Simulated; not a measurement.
# YLuAs2: how the settings move a single-point run

Aim: see which settings change the result for YLuAs2, by how much, and at what cost. The cell is built on a prototype (ordering on rocksalt) and needn't be the phase found in nature.

Computed with an electronic-structure code (reference: DFT, r2SCAN, plane waves, PAW, unless a step's input says otherwise).

### 1 Starting point

It takes space group R-3m (No. 166, trigonal). Conventional cell: a = 4.070 Å, b = 4.070 Å, c = 19.898 Å, α = 90.00°, β = 90.00°, γ = 120.00°. Y (site symmetry -3m) has 6 As at 2.90 Å as nearest neighbours. Around Lu (site symmetry -3m) lie 6 As at 2.85 Å. Around As (site symmetry 3m) lie 3 Lu at 2.85 Å and 3 Y at 2.90 Å.

As a file:

```
Y Lu As
1.0
     2.03519    1.17502    6.63264
    -2.03519    1.17502    6.63264
     0.00000   -2.35004    6.63264
Y Lu As
1 1 2
Direct
  0.00000 0.00000 0.00000
  0.50000 0.50000 0.50000
  0.24788 0.24788 0.24788
  0.75212 0.75212 0.75212
```

### 2 Reference

File input.yaml:

```yaml
crystal:
  lattice:
    - [2.0351943463, 1.1750200037, 6.63264321]
    - [-2.0351943463, 1.1750200037, 6.63264321]
    - [0.0, -2.3500400074, 6.63264321]
  atoms:
    - { symbol: "Y", position: [1.0, 0.0, 0.0] }
    - { symbol: Lu, position: [0.5, 0.5, 0.5] }
    - { symbol: As, position: [0.2478776929, 0.2478776929, 0.2478776929] }
    - { symbol: As, position: [0.7521223071, 0.7521223071, 0.7521223071] }
kpoints:
  mp_grid: { grid: [6, 6, 6] }
hamiltonian:
  xc: r2scan
scf:
  occupations: { method: fermi_dirac, width: 0.02 }
  n_extra_bands: 5
output:
  forces: true
  stress: true
  eigenvalues: true
```

Run with:

```sh
$ dft run input.yaml --threads 4 --pin off --max-ram 3686MiB --backend cpu --events-out ev --progress --plain --runs-dir out
```

Excerpt of the output:

```text
[...]
Basis set: ecut = 500 eV, 2437 PW (Γ), FFT grids on a1−a3, a2−a3, a3, exchange–correlation on 120×120×216 points (64 copies of the dense FFT grid, shifted against one another)
[...]
k-points: 32 of 216
[...]
SCF iter   1: F=—  HF=-28339.616030 eV  |F-HF|=—  |Δ(HF+E_count)|=         —  Δρ=8.61e-3  dr2=1.21e-1  dr2_τ=2.71e-2  ethr=1.77e-3  ⟨swp⟩=5.6  Hψ=4996  notcnv=0
preconditioner: auto → Resta (q_TF=auto, 2.567 Å⁻¹)  ε∞=7.7  [insulator: Δε(μ)=0.195 eV  Ē_g=8.036 eV  σ=0.020 eV  W_gap=0.98  n_scr=28 (ndim 8)  ℏωp=20.8 eV  f_vac=0.000  D(μ)=0.03/eV (n_scr^D=0)  ε∞_Penn≈7.7]
SCF iter   2: F=—  HF=-28339.650528 eV  |F-HF|=—  |Δ(HF+E_count)|=   3.45e-2  Δρ=5.85e-3  dr2=4.24e-2  dr2_τ=3.79e-3  ethr=1.84e-4  ⟨swp⟩=4.0  Hψ=3541  notcnv=0  defer=28
[...]
SCF iter   7: F=—  HF=-28339.632182 eV  |F-HF|=—  |Δ(HF+E_count)|=   6.27e-6  Δρ=3.40e-5  dr2=1.21e-6  dr2_τ=2.76e-8  ethr=3.90e-8  ⟨swp⟩=2.0  Hψ=1716  notcnv=0  defer=28
SCF iter   8: F=-28339.632183 eV  HF=-28339.632183 eV  |F-HF|=2.04e-8  |Δ(HF+E_count)|=   1.17e-6  Δρ=5.86e-6  dr2=4.61e-8  dr2_τ=7.08e-9  ethr=1.52e-10  ⟨swp⟩=11.0  Hψ=8348  notcnv=0
[...]
SCF converged after 8 iterations
Free energy (F): -28339.632183 eV
[...]
E sigma→0 (E₀):  -28339.632020 eV
[...]
Fermi energy:    11.929843 eV
[...]
  P = ⅓ Tr σ = -0.0001 GPa (-0.001 kbar)
[...]
```

Run time: 11 s. Hardware: 4 threads of Arm Neoverse N1, shared host; peak memory 0.7 GiB.

### 3 Variant: xc lda

input.yaml, as its differences from that of step 2:

```diff
@@ -13,3 +13,3 @@
 hamiltonian:
-  xc: r2scan
+  xc: lda
 scf:
```

Run with:

```sh
$ dft run input.yaml --threads 4 --pin off --max-ram 3686MiB --backend cpu --events-out ev --progress --plain --runs-dir out
```

The program printed (excerpt; [...] marks lines left out):

```text
Warning: RAYON_NUM_THREADS=4 ignored (pool sized by the plan → 4); use --threads N
[...]
scf.n_extra_bands = 5 over 33 filled bands (N_el = 66.0): the run solves 38 bands
[...]
Pseudopotentials: kind: paw
Pseudopotential: Y, paw, valence charge 11, recommended cutoff 420 eV (normal), Y.paw
Pseudopotential: Lu, paw, valence charge 25, recommended cutoff 420 eV (normal), Lu.paw
Pseudopotential: As, paw, valence charge 15, recommended cutoff 420 eV (normal), As.paw
Functional definition: SPW92
[...]
Crystal: 4 atoms, lattice volume = 95.168 Å³
Basis set: ecut = 420 eV, 1853 PW (Γ), FFT grids on a1−a3, a2−a3, a3
Bands: 38, of which v1, the nominal top of the filled ones, is band 33 counted from 1 (32 counted from 0)
Symmetry: 12 space group operations
Space group: R-3m (ITA 166), of the structure as read, at distance tolerance 4.6e-5 Å
k-points: 32 of 216
[...]
SCF iter   1: F=—  HF=-27792.031605 eV  |F-HF|=—  |Δ(HF+E_count)|=         —  Δρ=4.48e-3  dr2=9.90e-3  ethr=1.77e-3  ⟨swp⟩=6.2  Hψ=5156  notcnv=0
[...]
SCF iter   8: F=-27792.027141 eV  HF=-27792.027141 eV  |F-HF|=1.86e-9  |Δ(HF+E_count)|=   1.46e-9  Δρ=2.76e-6  dr2=6.85e-9  ethr=1.52e-10  ⟨swp⟩=10.4  Hψ=6906  notcnv=0
[...]
SCF converged after 8 iterations
Free energy (F): -27792.027141 eV
[...]
E sigma→0 (E₀):  -27792.026781 eV
Entropy (-TS):   -0.000721 eV (-0.180 meV/atom)
Fermi energy:    11.485922 eV
[...]
--- Forces (eV/Å), atoms counted from 1 ---
  atom   1  Y     -0.00000000    -0.00000000     0.00000000
  atom   2  Lu    -0.00000000     0.00000000     0.00000000
  atom   3  As     0.00000000     0.00000000    -0.02677582
  atom   4  As     0.00000000    -0.00000000     0.02677582
[...]
--- Stress (GPa, compression-positive) ---
       -5.384677       0.000000       0.000000
        0.000000      -5.384677       0.000000
        0.000000       0.000000      -5.291299
  P = ⅓ Tr σ = -5.3536 GPa (-53.536 kbar)
--- Band table (eV; the first three rows and the last of 32) ---
[...]
```

Run time: 3.9 s. Hardware: 4 threads of Arm Neoverse N1, shared host; peak memory 0.47 GiB.

After a change of functional the difference of the totals has no physical meaning; the pressure goes from 0.0 to -5.4 GPa and the largest force goes from 0.00 to 0.03 eV/Å. At this fixed cell a lower pressure means that this functional prefers a smaller volume than the reference. Cost: 3.9 s against 11 s.

### 4 Changing settings: ecutwfc 350

input.yaml, as its differences from that of step 2:

```diff
@@ -21 +21,3 @@
   eigenvalues: true
+basis:
+  ecutwfc: 350
```

Run with:

```sh
$ dft run input.yaml --threads 4 --pin off --max-ram 3686MiB --backend cpu --events-out ev --progress --plain --runs-dir out
```

The program printed (excerpt; [...] marks lines left out):

```text
Warning: basis.ecutwfc = 350 eV is below the records' recommended 500 eV, and the density's cutoff is lower with it unless basis.ecutrho_ratio is high enough to keep the records' density cutoff: compare with a run at a higher cutoff
Warning: RAYON_NUM_THREADS=4 ignored (pool sized by the plan → 4); use --threads N
[...]
scf.n_extra_bands = 5 over 33 filled bands (N_el = 66.0): the run solves 38 bands
[...]
[... 1 set-up line as earlier in the session ...]
Pseudopotential: Y, paw, valence charge 11, recommended cutoff 500 eV (meta_gga), Y.paw
Pseudopotential: Lu, paw, valence charge 25, recommended cutoff 500 eV (meta_gga), Lu.paw
Pseudopotential: As, paw, valence charge 15, recommended cutoff 500 eV (meta_gga), As.paw
Functional definition: r2SCAN
[...]
Crystal: 4 atoms, lattice volume = 95.168 Å³
Basis set: ecut = 350 eV, 1443 PW (Γ), FFT grids on a1−a3, a2−a3, a3, exchange–correlation on 100×100×180 points (64 copies of the dense FFT grid, shifted against one another)
[...]
[... 1 set-up line as earlier in the session ...]
k-points: 32 of 216
[...]
SCF iter   1: F=—  HF=-28339.586871 eV  |F-HF|=—  |Δ(HF+E_count)|=         —  Δρ=8.34e-3  dr2=1.20e-1  dr2_τ=3.31e-2  ethr=1.77e-3  ⟨swp⟩=6.2  Hψ=4203  notcnv=0
[...]
SCF iter   8: F=-28339.603703 eV  HF=-28339.603703 eV  |F-HF|=2.51e-8  |Δ(HF+E_count)|=   3.91e-7  Δρ=6.31e-6  dr2=4.83e-8  dr2_τ=1.70e-9  ethr=1.52e-10  ⟨swp⟩=10.4  Hψ=6490  notcnv=0
[...]
SCF converged after 8 iterations
Free energy (F): -28339.603703 eV
[...]
E sigma→0 (E₀):  -28339.603537 eV
Entropy (-TS):   -0.000332 eV (-0.083 meV/atom)
Fermi energy:    11.930508 eV
[...]
--- Forces (eV/Å), atoms counted from 1 ---
  atom   1  Y      0.00000000     0.00000000    -0.00000000
  atom   2  Lu    -0.00000000     0.00000000    -0.00000000
  atom   3  As     0.00000000    -0.00000000     0.00177984
  atom   4  As     0.00000000     0.00000000    -0.00177984
[...]
--- Stress (GPa, compression-positive) ---
        0.017958       0.000000       0.000000
        0.000000       0.017958       0.000000
        0.000000       0.000000       0.013349
  P = ⅓ Tr σ = 0.0164 GPa (0.164 kbar)
--- Band table (eV; the first three rows and the last of 32) ---
[...]
```

Run time: 6 s. Hardware: 4 threads of Arm Neoverse N1, shared host; peak memory 0.55 GiB.

Changing the cutoff moves the energy by +7.1 meV/atom. The lower cutoff gives the higher energy: the smaller basis describes the state less well. The log warns that the cutoff is under what these potentials recommend, so the shift is basis error. Cost: 6 s against 11 s.

### 5 Changing settings: preconditioner resta

input.yaml, as its differences from that of step 2:

```diff
@@ -17,2 +17,3 @@
   n_extra_bands: 5
+  mixing: { preconditioner: resta }
 output:
```

Run with:

```sh
$ dft run input.yaml --threads 4 --pin off --max-ram 3686MiB --backend cpu --events-out ev --progress --plain --runs-dir out
```

The program printed (excerpt; [...] marks lines left out):

```text
Warning: RAYON_NUM_THREADS=4 ignored (pool sized by the plan → 4); use --threads N
[...]
scf.n_extra_bands = 5 over 33 filled bands (N_el = 66.0): the run solves 38 bands
[...]
[... 5 set-up lines as earlier in the session ...]
[...]
Crystal: 4 atoms, lattice volume = 95.168 Å³
Basis set: ecut = 500 eV, 2437 PW (Γ), FFT grids on a1−a3, a2−a3, a3, exchange–correlation on 120×120×216 points (64 copies of the dense FFT grid, shifted against one another)
Bands: 38, of which v1, the nominal top of the filled ones, is band 33 counted from 1 (32 counted from 0)
[... 1 set-up line as earlier in the session ...]
[...]
SCF iter   1: F=—  HF=-28339.616030 eV  |F-HF|=—  |Δ(HF+E_count)|=         —  Δρ=8.61e-3  dr2=1.21e-1  dr2_τ=2.71e-2  ethr=1.77e-3  ⟨swp⟩=5.6  Hψ=4996  notcnv=0
[...]
SCF iter   8: F=-28339.632183 eV  HF=-28339.632183 eV  |F-HF|=2.04e-8  |Δ(HF+E_count)|=   1.17e-6  Δρ=5.86e-6  dr2=4.61e-8  dr2_τ=7.08e-9  ethr=1.52e-10  ⟨swp⟩=11.0  Hψ=8348  notcnv=0
[...]
SCF converged after 8 iterations
Free energy (F): -28339.632183 eV
[...]
E sigma→0 (E₀):  -28339.632020 eV
Entropy (-TS):   -0.000327 eV (-0.082 meV/atom)
Fermi energy:    11.929843 eV
[...]
--- Forces (eV/Å), atoms counted from 1 ---
  atom   1  Y     -0.00000000     0.00000000     0.00000000
  atom   2  Lu    -0.00000000     0.00000000    -0.00000000
  atom   3  As     0.00000000    -0.00000000     0.00005235
  atom   4  As     0.00000000     0.00000000    -0.00005235
[...]
--- Stress (GPa, compression-positive) ---
        0.000720       0.000000       0.000000
        0.000000       0.000720       0.000000
        0.000000       0.000000      -0.001777
  P = ⅓ Tr σ = -0.0001 GPa (-0.001 kbar)
--- Band table (eV; the first three rows and the last of 32) ---
[...]
```

Wall time 11 s (4 threads of Arm Neoverse N1, shared host); peak memory 0.7 GiB.

Energy and cycle count are those of the reference, so the change (mixing) left the result and the number of cycles as they were.

### 6 Variant: mp_grid.shift [0, 0, 0.5]

input.yaml, as its differences from that of step 2:

```diff
@@ -11,3 +11,3 @@
 kpoints:
-  mp_grid: { grid: [6, 6, 6] }
+  mp_grid: { grid: [6, 6, 6], shift: [0, 0, 0.5] }
 hamiltonian:
```

Run with:

```sh
$ dft run input.yaml --threads 4 --pin off --max-ram 3686MiB --backend cpu --events-out ev --progress --plain --runs-dir out
```

The program printed (excerpt; [...] marks lines left out):

```text
Warning: crystal.symmetry: narrowed to the stabiliser of the k-point mesh — unitary ops 12 → 4; excluded 8 operations that carry a point of the 6×6×6 mesh (shift [0, 0, 0.5]) off the mesh (the run samples exactly the mesh kpoints.mp_grid names, as under crystal.symmetry.detect: false, and [...]
Warning: RAYON_NUM_THREADS=4 ignored (pool sized by the plan → 4); use --threads N
[...]
scf.n_extra_bands = 5 over 33 filled bands (N_el = 66.0): the run solves 38 bands
[...]
[... 5 set-up lines as earlier in the session ...]
[...]
Crystal: 4 atoms, lattice volume = 95.168 Å³
Basis set: ecut = 500 eV, 2437 PW (Γ), FFT grids on a1−a3, a2−a3, a3, exchange–correlation on 120×120×216 points (64 copies of the dense FFT grid, shifted against one another)
Bands: 38, of which v1, the nominal top of the filled ones, is band 33 counted from 1 (32 counted from 0)
Symmetry: 4 space group operations
k-points: 63 of 216
[...]
SCF iter   1: F=—  HF=-28339.622079 eV  |F-HF|=—  |Δ(HF+E_count)|=         —  Δρ=8.47e-3  dr2=1.17e-1  dr2_τ=2.69e-2  ethr=1.77e-3  ⟨swp⟩=5.4  Hψ=9762  notcnv=0
[...]
SCF iter   8: F=-28339.639078 eV  HF=-28339.639078 eV  |F-HF|=1.84e-9  |Δ(HF+E_count)|=   8.58e-7  Δρ=5.72e-6  dr2=4.95e-8  dr2_τ=5.81e-9  ethr=1.52e-10  ⟨swp⟩=11.3  Hψ=16083  notcnv=0
[...]
SCF converged after 8 iterations
Free energy (F): -28339.639078 eV
[...]
E sigma→0 (E₀):  -28339.638821 eV
Entropy (-TS):   -0.000515 eV (-0.129 meV/atom)
Fermi energy:    11.935870 eV
[...]
--- Forces (eV/Å), atoms counted from 1 ---
  atom   1  Y      0.00000000     0.00000000     0.00000000
  atom   2  Lu     0.00000000     0.00000000     0.00000000
  atom   3  As     0.00000000     0.00129203    -0.00056137
  atom   4  As     0.00000000    -0.00129203     0.00056137
[...]
--- Stress (GPa, compression-positive) ---
       -0.107969       0.000000       0.000000
        0.000000      -0.267048       0.030973
        0.000000       0.030972       0.069830
  P = ⅓ Tr σ = -0.1017 GPa (-1.017 kbar)
--- Band table (eV; the first three rows and the last of 63) ---
[...]
```

Run time: 19 s. Hardware: 4 threads of Arm Neoverse N1, shared host; peak memory 0.77 GiB.

Changing the k-point mesh moves the energy by -1.7 meV/atom. The energy is not variational in the mesh, so the sign tells nothing. Cost: 19 s against 11 s.

### 7 Changed: accuracy low

input.yaml, as its differences from that of step 2:

```diff
@@ -21 +21,2 @@
   eigenvalues: true
+accuracy: low
```

Run with:

```sh
$ dft run input.yaml --threads 4 --pin off --max-ram 3686MiB --backend cpu --events-out ev --progress --plain --runs-dir out
```

The program printed (excerpt; [...] marks lines left out):

```text
settings of this run that can trade accuracy for cost: accuracy: low. Do not mix this run's numbers with those of runs without the same settings; the input reference describes each key
Warning: RAYON_NUM_THREADS=4 ignored (pool sized by the plan → 4); use --threads N
[...]
scf.n_extra_bands = 5 over 33 filled bands (N_el = 66.0): the run solves 38 bands
[...]
[... 5 set-up lines as earlier in the session ...]
[...]
Crystal: 4 atoms, lattice volume = 95.168 Å³
Basis set: ecut = 500 eV, 2437 PW (Γ), FFT grids on a1−a3, a2−a3, a3, exchange–correlation on 90×90×162 points (27 copies of the dense FFT grid, shifted against one another)
[...]
SCF converged after 8 iterations
Free energy (F): -28339.632182 eV
[...]
E sigma→0 (E₀):  -28339.632018 eV
Entropy (-TS):   -0.000327 eV (-0.082 meV/atom)
Fermi energy:    11.929843 eV
[...]
--- Forces (eV/Å), atoms counted from 1 ---
  atom   1  Y      0.00000000     0.00000000     0.00000000
  atom   2  Lu     0.00000000     0.00000000     0.00000000
  atom   3  As     0.00000000    -0.00000000     0.00004904
  atom   4  As     0.00000000     0.00000000    -0.00004904
[...]
--- Stress (GPa, compression-positive) ---
        0.000720       0.000000       0.000000
        0.000000       0.000720       0.000000
        0.000000       0.000000      -0.001798
  P = ⅓ Tr σ = -0.0001 GPa (-0.001 kbar)
--- Band table (eV; the first three rows and the last of 32) ---
[...]
settings of this run that can trade accuracy for cost: accuracy: low. Do not mix this run's numbers with those of runs without the same settings; the input reference describes each key
```

Run time: 10 s. Hardware: 4 threads of Arm Neoverse N1, shared host; peak memory 0.6 GiB.

Changing the accuracy level leaves the energy as it was (0.0 meV/atom).

### 8 Changing settings: mixing.ndim 1

input.yaml, as its differences from that of step 2:

```diff
@@ -17,2 +17,4 @@
   n_extra_bands: 5
+  mixing: { ndim: 1 }
+  max_iter: 84
 output:
```

Run with:

```sh
$ dft run input.yaml --threads 4 --pin off --max-ram 3686MiB --backend cpu --events-out ev --progress --plain --runs-dir out
```

The program printed (excerpt; [...] marks lines left out):

```text
Warning: RAYON_NUM_THREADS=4 ignored (pool sized by the plan → 4); use --threads N
[...]
scf.n_extra_bands = 5 over 33 filled bands (N_el = 66.0): the run solves 38 bands
[...]
[... 5 set-up lines as earlier in the session ...]
[...]
Crystal: 4 atoms, lattice volume = 95.168 Å³
Basis set: ecut = 500 eV, 2437 PW (Γ), FFT grids on a1−a3, a2−a3, a3, exchange–correlation on 120×120×216 points (64 copies of the dense FFT grid, shifted against one another)
Bands: 38, of which v1, the nominal top of the filled ones, is band 33 counted from 1 (32 counted from 0)
[... 1 set-up line as earlier in the session ...]
[...]
SCF iter   1: F=—  HF=-28339.616030 eV  |F-HF|=—  |Δ(HF+E_count)|=         —  Δρ=8.61e-3  dr2=1.21e-1  dr2_τ=2.71e-2  ethr=1.77e-3  ⟨swp⟩=5.6  Hψ=4996  notcnv=0
[...]
SCF iter  22: F=-28339.632183 eV  HF=-28339.632183 eV  |F-HF|=1.57e-9  |Δ(HF+E_count)|=   2.81e-9  Δρ=1.86e-6  dr2=3.84e-9  dr2_τ=1.59e-10  ethr=1.16e-11  ⟨swp⟩=9.0  Hψ=6545  notcnv=0
[...]
SCF converged after 22 iterations
Free energy (F): -28339.632183 eV
[...]
E sigma→0 (E₀):  -28339.632020 eV
Entropy (-TS):   -0.000327 eV (-0.082 meV/atom)
Fermi energy:    11.929893 eV
[...]
--- Forces (eV/Å), atoms counted from 1 ---
  atom   1  Y      0.00000000     0.00000000     0.00000000
  atom   2  Lu    -0.00000000     0.00000000     0.00000000
  atom   3  As     0.00000000    -0.00000000     0.00007177
  atom   4  As     0.00000000     0.00000000    -0.00007177
[...]
--- Stress (GPa, compression-positive) ---
        0.000834       0.000000       0.000000
        0.000000       0.000834       0.000000
        0.000000       0.000000      -0.001672
  P = ⅓ Tr σ = -0.0000 GPa (-0.000 kbar)
--- Band table (eV; the first three rows and the last of 32) ---
[...]
```

Wall time 22 s (4 threads of Arm Neoverse N1, shared host); peak memory 0.69 GiB.

The changed mixing doesn't alter the result here (within 0.5 meV/atom). Cost: 22 SCF cycles against 8, 22 s against 11 s.

### 9 All runs together

| run | ending | energy change | pressure (GPa) | gap (eV) | force (eV/Å) | cycles | time |
| --- | --- | --- | --- | --- | --- | --- | --- |
| reference | converged | 0 | 0.0 | 0.00 | 0.00 | 8 | 11 s |
| 1: xc lda | converged | not comparable | -5.4 | 0.00 | 0.03 | 8 | 3.9 s |
| 2: ecutwfc 350 | converged | +7.1 meV/atom | 0.0 | 0.00 | 0.00 | 8 | 6 s |
| 3: preconditioner resta | converged | 0.0 meV/atom | 0.0 | 0.00 | 0.00 | 8 | 11 s |
| 4: mp_grid.shift [0, 0, 0.5] | converged | -1.7 meV/atom | -0.1 | 0.00 | 0.00 | 8 | 19 s |
| 5: accuracy low | converged | 0.0 meV/atom | 0.0 | 0.00 | 0.00 | 8 | 10 s |
| 6: mixing.ndim 1 | converged | 0.0 meV/atom | 0.0 | 0.00 | 0.00 | 22 | 22 s |

Residual by cycle in the longest SCF loop of each run; runs are numbered as in the table. The quantity is the density residual dr2, in eV.

```csv
cycle,reference,run 1,run 2,run 3,run 4,run 5,run 6
1,0.121,0.0099,0.12,0.121,0.117,0.121,0.121
3,0.0177,7.6e-4,0.0153,0.0177,0.0165,0.0177,0.0131
5,1.1e-4,7.8e-6,1.5e-4,1.1e-4,1.0e-4,1.1e-4,0.00173
7,1.2e-6,1.7e-7,4.6e-7,1.2e-6,7.8e-7,1.2e-6,2.9e-4
9,-,-,-,-,-,-,5.3e-5
11,-,-,-,-,-,-,1.1e-5
12,-,-,-,-,-,-,4.6e-6
14,-,-,-,-,-,-,9.9e-7
16,-,-,-,-,-,-,2.3e-7
18,-,-,-,-,-,-,5.5e-8
20,-,-,-,-,-,-,1.4e-8
22,-,-,-,-,-,-,3.8e-9
```

What this shows: Of the converged runs whose energies compare with the reference's, «ecutwfc 350» moves the energy most (+7.1 meV/atom). Run 2 ran under the cutoff that the potentials recommend, as the log warns, so basis error is mixed into its values. Of the variants the dearest is «mixing.ndim 1» (22 s), the cheapest «xc lda» (3.9 s), on a shared host.
